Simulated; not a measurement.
# InCu2: one candidate structure

Aim: relax InCu2 from this start, cadmium chloride type (R-3m, No. 166), and see where it ends.

Program: an electronic-structure code. Level of theory: DFT PBE, scalar-relativistic, plane waves, PAW. These are calculated values, not measurements.

### Step 1. The starting structure

Symmetry: R-3m, No. 166, trigonal system. Conventional cell: a = 3.192 Å, b = 3.192 Å, c = 14.462 Å, α = 90.00°, β = 90.00°, γ = 120.00°. In (site symmetry -3m) has 6 Cu at 2.20 Å as nearest neighbours. Cu (site symmetry 3m) has 3 In at 2.20 Å as nearest neighbours.

Coordinates:

```xyz
3
Lattice="1.5961 0.9215 4.8207 -1.5961 0.9215 4.8207 0.0000 -1.8430 4.8207" Properties=species:S:1:pos:R:3 pbc="T T T"
In    0.0000    0.0000    0.0000
Cu    0.0000    0.0000   10.8465
Cu    0.0000    0.0000    3.6155
```

### Step 2. Probe: one point at the start

Contents of input.yaml:

```yaml
crystal:
  lattice:
    - [1.5961082328, 0.9215135178, 4.8206551679]
    - [-1.5961082328, 0.9215135178, 4.8206551679]
    - [0.0, -1.8430270357, 4.8206551679]
  atoms:
    - { symbol: In, position: [0.0, 0.0, 0.0] }
    - { symbol: Cu, position: [0.75, 0.75, 0.75] }
    - { symbol: Cu, position: [0.25, 0.25, 0.25] }
basis:
  ecutwfc: 420
kpoints:
  mp_grid: { grid: [6, 6, 6] }
hamiltonian:
  xc: pbe
scf:
  occupations: { method: gaussian, width: 0.1 }
  lower_state_search: "off"
output:
  forces: true
  stress: true
  eigenvalues: true
```

Launch:

```
dft run input.yaml --threads 1 --pin off --max-ram 2560MiB --backend cpu --events-out ev --progress --plain --runs-dir out
```

Log, cut to the lines that bear on the results:

```text
[...]
SCF converged after 7 iterations
Free energy (F): -18842.558231 eV
[...]
E sigma→0 (E₀):  -18842.554483 eV
Entropy (-TS):   -0.007495 eV (-2.498 meV/atom)
Fermi energy:    16.445253 eV
[...]
--- Forces (eV/Å), atoms counted from 1 ---
  atom   1  In     0.00000000     0.00000000     0.00000000
  atom   2  Cu     0.00000000    -0.00000000     7.68696471
  atom   3  Cu     0.00000000     0.00000000    -7.68696471
[...]
--- Stress (GPa, compression-positive) ---
       74.883906       0.000000       0.000000
        0.000000      74.883906       0.000000
        0.000000       0.000000      57.312540
  P = ⅓ Tr σ = 69.0268 GPa (690.268 kbar)
--- Band table (eV; the first three rows and the last of 32) ---
[...]
```

It took 1.3 s on 1 thread of Intel Xeon 6975P-C (Granite Rapids), shared host; peak memory 0.37 GiB.

From the probe: pressure 69.0 GPa, largest force 7.69 eV/Å, gap on this mesh none (metal). With stress or forces this large, a rough relaxation on a coarse mesh goes ahead of the careful one.

### Step 3. Coarse relaxation

input.yaml, as its differences from that of step 2:

```diff
@@ -22 +22,6 @@
   eigenvalues: true
+relax:
+  adjacent_minimum: "off"
+  f_tol: 0.04
+  max_steps: 70
+  cell: { stress_tol: 0.4 }
```

Launch:

```
dft run input.yaml --threads 1 --pin off --max-ram 2560MiB --backend cpu --events-out ev --progress --plain --runs-dir out
```

Log:

```text
Warning: RAYON_NUM_THREADS=1 ignored (pool sized by the plan → 1); use --threads N
basis.fft_grid_basis auto: the FFT boxes are laid along the combinations [[1, 0, -1], [0, 1, -1], [0, 0, 1]] of the cell's own vectors, 3.192, 3.192 and 5.161 Å long. The dense box has 24×24×36 points. Along the cell's own vectors, as sized, it would have 36×36×36, 2.25 times as many. Of the 12 symmetry operations that the crystal satisfies within crystal.symmetry.tolerance (time reversal apart; of a slab, those that keep its plane) the dense box along the cell's own vectors carries 12, and the one as laid loses 8 of those. basis.fft_grid_basis: typed keeps the cell's own vectors: state it where this run's energies or levels are differenced outside the engine with another run's, or held beside a run that keeps those vectors.
Engine: dft, x86_64-unknown-linux-gnu
Pseudopotentials: kind: paw
Pseudopotential: In, paw, valence charge 13, recommended cutoff 420 eV (normal), In.paw
Pseudopotential: Cu, paw, valence charge 19, recommended cutoff 420 eV (normal), Cu.paw
Functional definition: PBE
  parameter kappa = 0.804
  parameter beta = 0.06672455060314922
  exchange = pbe_x(kappa = kappa, mu = beta*pi^2/3)
  correlation = pbe_c(beta = beta)
Crystal: 3 atoms, lattice volume = 42.542 Å³
Basis set: ecut = 420 eV, 863 PW (Γ), FFT grids on a1−a3, a2−a3, a3, exchange–correlation on 48×48×72 points (8 copies of the dense FFT grid, shifted against one another)
Bands: 31, of which v1, the nominal top of the filled ones, is band 26 counted from 1 (25 counted from 0)
Symmetry: 12 space group operations
Space group: R-3m (ITA 166), of the structure as read, at distance tolerance 3.5e-5 Å
k-points: 32 of 216
Non-local potential: In, projectors of the file, l = 0: 2, l = 1: 2, l = 2: 2, l = 3: 2
Non-local potential: Cu, projectors of the file, l = 0: 3, l = 1: 2, l = 2: 3, l = 3: 1
PAW form: soft (Blöchl's): semilocal exchange-correlation on the pseudo side does not see the compensation charge
PAW one-centre angular grid: In, 590 points (default); XC on 64 Gauss nodes
PAW one-centre angular grid: Cu, 590 points (default); XC on 64 Gauss nodes
Initial density: superposition of atomic densities (neutral atoms: chi_scale 0, normalization atom), corrected by the library's trained network
Initial wavefunctions: pseudopotential atomic-orbital guess
Functional: x = pbe(κ = 0.804, μ = 0.2195149727645171), c = pbe(β = 0.06672455060314922)
SCF iter   1: F=—  HF=-18842.558650 eV  |F-HF|=—  |Δ(HF+E_count)|=         —  Δρ=3.09e-3  dr2=3.24e-3  ethr=1.77e-3  ⟨swp⟩=5.8  Hψ=3639  notcnv=0
preconditioner: auto → LDOS  [insulator: Δε(μ)=0.115 eV  Ē_g=13.280 eV  σ=0.100 eV  W_gap=0.53  n_scr=16 (ndim 8)  ℏωp=33.7 eV  f_vac=0.010  D(μ)=1.49/eV (n_scr^D=14)  ε∞_Penn≈7.4  β→1.0]
SCF iter   2: F=—  HF=-18842.559754 eV  |F-HF|=—  |Δ(HF+E_count)|=   1.10e-3  Δρ=5.13e-3  dr2=6.05e-3  ethr=6.34e-6  ⟨swp⟩=2.0  Hψ=2018  notcnv=0
preconditioner: auto → none  [insulator: Δε(μ)=0.106 eV  Ē_g=13.228 eV  σ=0.100 eV  W_gap=0.51  n_scr=16 (ndim 8)  ℏωp=33.7 eV  f_vac=0.008  D(μ)=1.51/eV (n_scr^D=14)  ε∞_Penn≈7.5  β→0.5]
SCF iter   3: F=—  HF=-18842.558315 eV  |F-HF|=—  |Δ(HF+E_count)|=   1.44e-3  Δρ=1.24e-3  dr2=5.01e-4  ethr=6.34e-6  ⟨swp⟩=2.0  Hψ=1701  notcnv=0  defer=2
SCF iter   4: F=—  HF=-18842.558219 eV  |F-HF|=—  |Δ(HF+E_count)|=   9.66e-5  Δρ=2.24e-4  dr2=1.91e-5  ethr=9.82e-7  ⟨swp⟩=2.0  Hψ=1262  notcnv=0  defer=1
SCF iter   5: F=—  HF=-18842.558230 eV  |F-HF|=—  |Δ(HF+E_count)|=   1.12e-5  Δρ=6.87e-5  dr2=1.45e-6  ethr=3.75e-8  ⟨swp⟩=2.0  Hψ=1456  notcnv=0  defer=1
SCF iter   6: F=—  HF=-18842.558231 eV  |F-HF|=—  |Δ(HF+E_count)|=   7.91e-7  Δρ=2.78e-5  dr2=3.93e-7  ethr=2.85e-9  ⟨swp⟩=2.0  Hψ=1372  notcnv=0  defer=1
SCF iter   7: F=-18842.558231 eV  HF=-18842.558231 eV  |F-HF|=3.27e-9  |Δ(HF+E_count)|=   1.01e-8  Δρ=7.57e-6  dr2=1.70e-8  ethr=1.96e-10  ⟨swp⟩=6.0  Hψ=4238  notcnv=0
SCF 1 converged in 7 iterations: F = -18842.558231 eV  dr2 = 1.70e-8
relax step   1: F+E_penalty+E_count = -18842.55823060 eV  Δ(F+E_penalty+E_count) = +0.000e0 eV  max|allowed force component| = 7.687e0 eV/Å  Δτ_max = 0.0000 Å  P = +69.027 GPa  Ω = 42.542 Å³  (7 SCF iters, dr2 threshold 1.00e-7 eV, accepted)
Crystal: 3 atoms, lattice volume = 47.276 Å³
Basis set: ecut = 420 eV, 935 PW (Γ), FFT grids on a1−a3, a2−a3, a3, exchange–correlation on 48×48×72 points (8 copies of the dense FFT grid, shifted against one another)
Initial density: handed on by an earlier stage of this run
Initial wavefunctions: those handed on with the density
iter 1 solved again at ethr=5.32e-4 eV; its pass at ethr=3.10e-3 eV (dr2=2.71e-1 eV) is discarded
SCF iter   1: F=—  HF=-18846.004608 eV  |F-HF|=—  |Δ(HF+E_count)|=         —  Δρ=2.75e-2  dr2=2.71e-1  ethr=5.32e-4  ⟨swp⟩=1.0  Hψ=5662  notcnv=0
preconditioner: auto → Kerker (q_TF=auto, 2.763 Å⁻¹)  [metal: Δε(μ)=0.046 eV  Ē_g=12.255 eV  σ=0.100 eV  W_gap=0.25  n_scr=16 (ndim 8)  ℏωp=32.0 eV  f_vac=0.002  D(μ)=1.47/eV (n_scr^D=14)]
SCF iter   2: F=—  HF=-18845.942809 eV  |F-HF|=—  |Δ(HF+E_count)|=   6.18e-2  Δρ=1.83e-2  dr2=6.94e-2  ethr=5.31e-4  ⟨swp⟩=2.0  Hψ=1505  notcnv=0
SCF iter   3: F=—  HF=-18845.919517 eV  |F-HF|=—  |Δ(HF+E_count)|=   2.33e-2  Δρ=8.69e-3  dr2=3.44e-2  ethr=1.36e-4  ⟨swp⟩=2.0  Hψ=1756  notcnv=0  defer=31
SCF iter   4: F=—  HF=-18845.912145 eV  |F-HF|=—  |Δ(HF+E_count)|=   7.37e-3  Δρ=2.93e-3  dr2=3.89e-3  ethr=6.75e-5  ⟨swp⟩=2.0  Hψ=1510  notcnv=0  defer=31
SCF iter   5: F=—  HF=-18845.911688 eV  |F-HF|=—  |Δ(HF+E_count)|=   4.57e-4  Δρ=5.58e-4  dr2=3.39e-4  ethr=7.62e-6  ⟨swp⟩=1.8  Hψ=1154  notcnv=0  defer=31
SCF iter   6: F=—  HF=-18845.911663 eV  |F-HF|=—  |Δ(HF+E_count)|=   2.55e-5  Δρ=2.74e-4  dr2=9.61e-5  ethr=6.64e-7  ⟨swp⟩=2.3  Hψ=1507  notcnv=0  defer=31
SCF iter   7: F=—  HF=-18845.911640 eV  |F-HF|=—  |Δ(HF+E_count)|=   2.21e-5  Δρ=6.11e-5  dr2=1.97e-6  ethr=1.88e-7  ⟨swp⟩=2.0  Hψ=1387  notcnv=0  defer=31
SCF iter   8: F=—  HF=-18845.911640 eV  |F-HF|=—  |Δ(HF+E_count)|=   2.24e-7  Δρ=3.17e-5  dr2=5.38e-7  ethr=5.88e-10  ⟨swp⟩=8.9  Hψ=5048  notcnv=0
SCF iter   9: F=-18845.911640 eV  HF=-18845.911640 eV  |F-HF|=1.44e-8  |Δ(HF+E_count)|=   1.47e-7  Δρ=1.02e-5  dr2=6.99e-8  ethr=5.88e-10  ⟨swp⟩=4.0  Hψ=3190  notcnv=0
SCF 2 converged in 9 iterations: F = -18845.911640 eV  dr2 = 6.99e-8
relax step   2: F+E_penalty+E_count = -18845.91164035 eV  Δ(F+E_penalty+E_count) = -3.353e0 eV  max|allowed force component| = 3.632e0 eV/Å  Δτ_max = 0.1860 Å  P = +22.913 GPa  Ω = 47.276 Å³  energy of the carried Pulay correction = -4.459e-3 eV  (9 SCF iters, dr2 threshold 3.00e-7 eV, accepted)
Crystal: 3 atoms, lattice volume = 48.154 Å³
Basis set: ecut = 420 eV, 941 PW (Γ), FFT grids on a1−a3, a2−a3, a3, exchange–correlation on 48×48×72 points (8 copies of the dense FFT grid, shifted against one another)
iter 1 solved again at ethr=3.09e-4 eV; its pass at ethr=3.10e-3 eV (dr2=1.58e-1 eV) is discarded
SCF iter   1: F=—  HF=-18847.152905 eV  |F-HF|=—  |Δ(HF+E_count)|=         —  Δρ=2.64e-2  dr2=1.58e-1  ethr=3.09e-4  ⟨swp⟩=1.0  Hψ=4917  notcnv=0
preconditioner: auto → Kerker (q_TF=auto, 2.755 Å⁻¹)  [metal: Δε(μ)=0.016 eV  Ē_g=11.873 eV  σ=0.100 eV  W_gap=0.09  n_scr=22 (ndim 8)  ℏωp=31.7 eV  f_vac=0.000  D(μ)=1.83/eV (n_scr^D=16)]
SCF iter   2: F=—  HF=-18847.103990 eV  |F-HF|=—  |Δ(HF+E_count)|=   4.89e-2  Δρ=1.40e-2  dr2=6.26e-2  ethr=3.09e-4  ⟨swp⟩=2.0  Hψ=1157  notcnv=0
SCF iter   3: F=—  HF=-18847.083274 eV  |F-HF|=—  |Δ(HF+E_count)|=   2.07e-2  Δρ=6.43e-3  dr2=1.35e-2  ethr=1.23e-4  ⟨swp⟩=2.0  Hψ=1920  notcnv=0
SCF iter   4: F=—  HF=-18847.078873 eV  |F-HF|=—  |Δ(HF+E_count)|=   4.40e-3  Δρ=1.89e-3  dr2=4.79e-3  ethr=2.64e-5  ⟨swp⟩=2.0  Hψ=1494  notcnv=0  defer=1
SCF iter   5: F=—  HF=-18847.077829 eV  |F-HF|=—  |Δ(HF+E_count)|=   1.04e-3  Δρ=4.04e-4  dr2=1.70e-4  ethr=9.40e-6  ⟨swp⟩=1.8  Hψ=1164  notcnv=0  defer=1
SCF iter   6: F=—  HF=-18847.077793 eV  |F-HF|=—  |Δ(HF+E_count)|=   3.59e-5  Δρ=2.15e-4  dr2=2.40e-5  ethr=3.33e-7  ⟨swp⟩=2.2  Hψ=1495  notcnv=0  defer=1
SCF iter   7: F=—  HF=-18847.077789 eV  |F-HF|=—  |Δ(HF+E_count)|=   4.11e-6  Δρ=6.55e-5  dr2=2.64e-6  ethr=4.70e-8  ⟨swp⟩=2.6  Hψ=1657  notcnv=0  defer=1
SCF iter   8: F=—  HF=-18847.077788 eV  |F-HF|=—  |Δ(HF+E_count)|=   3.61e-8  Δρ=2.49e-5  dr2=4.16e-7  ethr=5.18e-9  ⟨swp⟩=2.0  Hψ=1315  notcnv=0  defer=1
SCF iter   9: F=-18847.077789 eV  HF=-18847.077789 eV  |F-HF|=9.64e-10  |Δ(HF+E_count)|=   5.92e-8  Δρ=7.24e-6  dr2=3.65e-8  ethr=5.88e-10  ⟨swp⟩=7.1  Hψ=4227  notcnv=0
SCF 3 converged in 9 iterations: F = -18847.077789 eV  dr2 = 3.65e-8
relax step   3: F+E_penalty+E_count = -18847.07778855 eV  Δ(F+E_penalty+E_count) = -1.166e0 eV  max|allowed force component| = 1.674e0 eV/Å  Δτ_max = 0.1947 Å  P = +9.575 GPa  Ω = 48.154 Å³  energy of the carried Pulay correction = -5.235e-3 eV  (9 SCF iters, dr2 threshold 3.00e-7 eV, accepted)
[... 13 lines left out ...]
relax step   4: F+E_penalty+E_count = -18847.42185554 eV  Δ(F+E_penalty+E_count) = -3.441e-1 eV  max|allowed force component| = 3.939e-1 eV/Å  Δτ_max = 0.1666 Å  P = +5.984 GPa  Ω = 48.455 Å³  energy of the carried Pulay correction = -5.498e-3 eV  (8 SCF iters, dr2 threshold 3.00e-7 eV, accepted)
[... 12 lines left out ...]
relax step   5: F+E_penalty+E_count = -18847.48696185 eV  Δ(F+E_penalty+E_count) = -6.511e-2 eV  max|allowed force component| = 5.531e-2 eV/Å  Δτ_max = 0.0253 Å  P = -1.258 GPa  Ω = 51.635 Å³  energy of the carried Pulay correction = -8.171e-3 eV  (7 SCF iters, dr2 threshold 3.00e-7 eV, accepted)
[... 11 lines left out ...]
relax step   6: F+E_penalty+E_count = -18847.49020094 eV  Δ(F+E_penalty+E_count) = -3.239e-3 eV  max|allowed force component| = 1.132e-2 eV/Å  Δτ_max = 0.0042 Å  P = -0.237 GPa  Ω = 51.108 Å³  energy of the carried Pulay correction = -7.740e-3 eV  (6 SCF iters, dr2 threshold 3.00e-7 eV, accepted)
[... 12 lines left out ...]
relax step   7: F+E_penalty+E_count = -18847.50278564 eV  Δ(F+E_penalty+E_count) = -1.258e-2 eV  max|allowed force component| = 8.266e-3 eV/Å  Δτ_max = 0.0000 Å  P = +0.198 GPa  Ω = 51.108 Å³  stress off target by 1.15e0 GPa  SCF on the basis re-selected at this cell (its energy is not comparable with the rows above)  (7 SCF iters)
[... 13 lines left out ...]
relax step   8: F+E_penalty+E_count = -18847.50542117 eV  Δ(F+E_penalty+E_count) = -2.636e-3 eV  max|allowed force component| = 1.408e-2 eV/Å  Δτ_max = 0.0009 Å  P = -0.047 GPa  Ω = 51.155 Å³  energy of the carried Pulay correction = -4.163e-5 eV  (6 SCF iters, dr2 threshold 3.00e-7 eV, accepted)
[... 12 lines left out ...]
relax step   9: F+E_penalty+E_count = -18847.50695414 eV  Δ(F+E_penalty+E_count) = -1.533e-3 eV  max|allowed force component| = 6.786e-3 eV/Å  Δτ_max = 0.0029 Å  P = -0.072 GPa  Ω = 51.003 Å³  energy of the carried Pulay correction = +1.005e-5 eV  (6 SCF iters, dr2 threshold 3.00e-7 eV, accepted)
iter 1 solved again at ethr=8.62e-9 eV; its pass at ethr=3.10e-3 eV (dr2=4.40e-6 eV) is discarded
SCF iter   1: F=—  HF=-18847.506634 eV  |F-HF|=—  |Δ(HF+E_count)|=         —  Δρ=3.67e-4  dr2=1.50e-6  ethr=8.62e-9  ⟨swp⟩=4.0  Hψ=6757  notcnv=0
preconditioner: auto → Resta (q_TF=auto, 2.728 Å⁻¹)  ε∞=8.2  [insulator: Δε(μ)=0.210 eV  Ē_g=11.455 eV  σ=0.100 eV  W_gap=0.73  n_scr=22 (ndim 8)  ℏωp=30.8 eV  f_vac=0.000  D(μ)=0.53/eV (n_scr^D=2)  ε∞_Penn≈8.2]
SCF iter   2: F=—  HF=-18847.506853 eV  |F-HF|=—  |Δ(HF+E_count)|=   2.18e-4  Δρ=1.87e-4  dr2=4.16e-7  ethr=2.94e-9  ⟨swp⟩=1.0  Hψ=992  notcnv=0
SCF iter   3: F=—  HF=-18847.506929 eV  |F-HF|=—  |Δ(HF+E_count)|=   7.61e-5  Δρ=1.18e-5  dr2=3.09e-8  ethr=8.15e-10  ⟨swp⟩=2.1  Hψ=1388  notcnv=0
iter 4 did not close the SCF: its close was put off for the readings that it lacked (scf_convergence_deferred on its scf_iter line)
SCF iter   4: F=-18847.506929 eV  HF=-18847.506929 eV  |F-HF|=9.06e-10  |Δ(HF+E_count)|=   2.90e-8  Δρ=1.35e-6  dr2=7.32e-10  ethr=6.06e-11  ⟨swp⟩=2.0  Hψ=1358  notcnv=0
iter 5 did not close the SCF: its close was put off for the readings that it lacked (scf_convergence_deferred on its scf_iter line)
SCF iter   5: F=-18847.506929 eV  HF=-18847.506929 eV  |F-HF|=7.28e-11  |Δ(HF+E_count)|=  9.46e-10  Δρ=5.10e-7  dr2=1.40e-10  ethr=1.43e-12  ⟨swp⟩=2.0  Hψ=1378  notcnv=0
SCF iter   6: F=-18847.506929 eV  HF=-18847.506929 eV  |F-HF|=0.00e0  |Δ(HF+E_count)|=  8.73e-11  Δρ=1.02e-7  dr2=4.12e-12  ethr=1.00e-12  ⟨swp⟩=2.1  Hψ=2874  notcnv=0
SCF 10 converged in 6 iterations: F = -18847.506929 eV  dr2 = 4.12e-12
relax step  10: F+E_penalty+E_count = -18847.50692865 eV  Δ(F+E_penalty+E_count) = +2.549e-5 eV  max|allowed force component| = 6.880e-3 eV/Å  Δτ_max = 0.0000 Å  P = -0.072 GPa  Ω = 51.003 Å³  stress off target by 9.35e-2 GPa  SCF on the basis re-selected at this cell (its energy is not comparable with the rows above)  (6 SCF iters)
basis re-selected at this cell: Δ(F+E_penalty+E_count) = +2.549e-5 eV, ΔP = -0.000 GPa vs the last step (what re-selecting the basis moved, of the pressure what is left beyond the Pulay correction that the steps carried, after the strain that the cell walked since its last selection, with what the two solves' SCF thresholds leave and, on support functions, any second-order correction that the steps lacked; it is no measure of the basis error at this ecutwfc). This SCF's stress stands 9.35e-2 GPa from its target on what of the cell is left free (relax.cell.stress_tol is 4.00e-1 GPa) and its largest allowed force component is 6.88e-3 eV/Å (relax.f_tol is 4.00e-2 eV/Å): within both
SCF converged after 6 iterations
Free energy (F): -18847.506929 eV
Harris-Foulkes:  -18847.506929 eV  (|F-HF|=0.00e0)
Internal energy: -18847.504284 eV  (E = F + TS)
E sigma→0 (E₀):  -18847.505607 eV
Entropy (-TS):   -0.002644 eV (-0.881 meV/atom)
Fermi energy:    12.697573 eV
--- Per-component energies (eV) ---
  E_band       = -854.459154
  E_kinetic    = 842.530016
  E_local      = -10857.620275  (includes V_loc(G=0)·N_el)
  E_nonlocal   = 1153.726279
  E_hartree    = 4777.349149
  E_xc         = -392.914266
  E_vxc        = -328.372493  (∫ρ·V_xc dr)
  E_paw        = -7487.138080  (= ΣΔE_a)
  E_vpaw       = -1219.421482  (= ΣTr[D̂ρ^β])
  E_aug_tail   = 0.000560  (compensation charges beyond the density's cutoff)
  E_ewald      = -6883.437668
  E_smearing   = -0.002644  (= −TS)
  E_closure    = -0.000000  (closes the sum)
  Σ components = -18847.506929   (vs F -18847.506929, Δ=0.00e0)
--- Forces (eV/Å), atoms counted from 1 ---
  atom   1  In     0.00000000     0.00000000     0.00000000
  atom   2  Cu     0.00000000     0.00000000    -0.00688002
  atom   3  Cu    -0.00000000    -0.00000000     0.00688002
  max |Σ_I F_I| component: 1.36e-31 eV/Å
--- Stress (GPa, compression-positive) ---
       -0.061307      -0.000000       0.000000
       -0.000000      -0.061307       0.000000
        0.000000       0.000000      -0.093458
  P = ⅓ Tr σ = -0.0720 GPa (-0.720 kbar)
--- Band table (eV; the first three rows and the last of 32) ---
  k-point 0: bands = ["-99.6704", "-99.6588", "-57.1337", "-57.0872", "-57.0283", "-57.0283", "-56.9986", "-56.9986", "-1.7586", "-1.7115", "-1.7115", "-1.5080", "-1.5080", "3.3158", "8.3777", "8.7535", "9.5522", "9.5522", "9.7211", "9.7211", "10.1998", "10.6573", "10.6573", "10.8806", "10.8806", "11.0602", "22.8186", "22.8186", "23.6051", "23.6051", "24.4724"]
  k-point 1: bands = ["-99.6696", "-99.6594", "-57.1318", "-57.0919", "-57.0295", "-57.0258", "-56.9997", "-56.9978", "-1.7623", "-1.6762", "-1.6277", "-1.5707", "-1.5185", "3.8746", "8.5301", "8.9989", "9.4526", "9.5775", "9.7724", "9.8417", "10.4015", "10.5504", "10.6561", "10.8776", "10.9028", "11.6040", "18.3389", "20.8407", "20.9489", "22.5219", "23.1529"]
  k-point 2: bands = ["-99.6678", "-99.6611", "-57.1269", "-57.1020", "-57.0318", "-57.0213", "-57.0021", "-56.9964", "-1.8473", "-1.6947", "-1.5578", "-1.5356", "-1.4361", "5.5446", "9.0270", "9.1315", "9.4097", "9.6233", "9.7156", "10.1247", "10.4673", "10.4992", "10.6380", "10.8610", "11.4097", "13.3773", "13.6171", "17.0402", "19.1725", "20.6044", "21.0930"]
  k-point 31: bands = ["-99.6704", "-99.6588", "-57.1336", "-57.0873", "-57.0283", "-57.0283", "-56.9986", "-56.9986", "-1.7551", "-1.7114", "-1.7114", "-1.5088", "-1.5088", "3.9858", "5.7872", "9.2238", "9.5448", "9.5448", "9.7999", "9.7999", "10.4657", "10.5701", "10.5701", "10.8965", "10.8965", "14.5626", "18.3236", "22.0286", "22.0286", "24.4274", "24.9180"]
--- Relaxed structure (8 steps of the walk, 8 accepted, 2 SCFs on fresh bases) ---
  F+E_penalty+E_count = -18847.50692865 eV   max|allowed force component| = 6.880e-3 eV/Å   (the final SCF, on the basis selected at the relaxed cell)
  cell:  # Å, volume = 51.0026 Å³
    - [1.6332828308312557, 0.9429762820241374, 5.519238929736533]
    - [-1.6332828308312557, 0.9429762820241374, 5.519238929736533]
    - [-4.484577449285103e-34, -1.8859525641055206, 5.519238929726753]
  atoms:
    - { symbol: In, position: [1.2794745688280902e-18, 1.2794745688280908e-18, 1.2794745687933792e-18] }
    - { symbol: Cu, position: [0.7855434727301939, 0.7855434727301939, 0.7855434727301939] }
    - { symbol: Cu, position: [0.2144565272698061, 0.2144565272698061, 0.2144565272698061] }
```

Wall time 15 s (1 thread of Intel Xeon 6975P-C (Granite Rapids), shared host); peak memory 0.39 GiB.

Step by step:

| step | energy from step 1 (eV/cell) | largest force component (eV/Å) | pressure (GPa) | volume (Å³) |
| --- | --- | --- | --- | --- |
| 1 | 0.0000 | 7.6870 | 69.03 | 42.54 |
| 2 | -3.3534 | 3.6319 | 22.91 | 47.28 |
| 3 | -4.5196 | 1.6739 | 9.58 | 48.15 |
| 4 | -4.8636 | 0.3939 | 5.98 | 48.46 |
| 5 | -4.9287 | 0.0553 | -1.26 | 51.63 |
| 6 | -4.9320 | 0.0113 | -0.24 | 51.11 |
| 7 | -4.9446 | 0.0083 | 0.20 | 51.11 |
| 8 | -4.9472 | 0.0141 | -0.05 | 51.16 |
| 9 | -4.9487 | 0.0068 | -0.07 | 51.00 |
| 10 | -4.9487 | 0.0069 | -0.07 | 51.00 |

Step 1 is the start. Steps 7, 10 each repeat the geometry before them on a plane-wave basis chosen anew, so the energy can jump there without any move.

Lengths and angles in the start's conventional setting:

|  | before | after | change |
| --- | --- | --- | --- |
| a (Å) | 3.192 | 3.267 | +2.3 % |
| b (Å) | 3.192 | 3.267 | +2.3 % |
| c (Å) | 14.462 | 16.558 | +14.5 % |
| volume (Å³/atom) | 14.18 | 17.00 | +19.9 % |
| shortest distance (Å) | 2.202 | 2.462 | +11.8 % |
| space group (0.01 Å) | R-3m | R-3m | same |

Forces and stress were held to the start's 12 operations: a distortion of lower symmetry was not tested.

(Continued in part 2 of 2.)
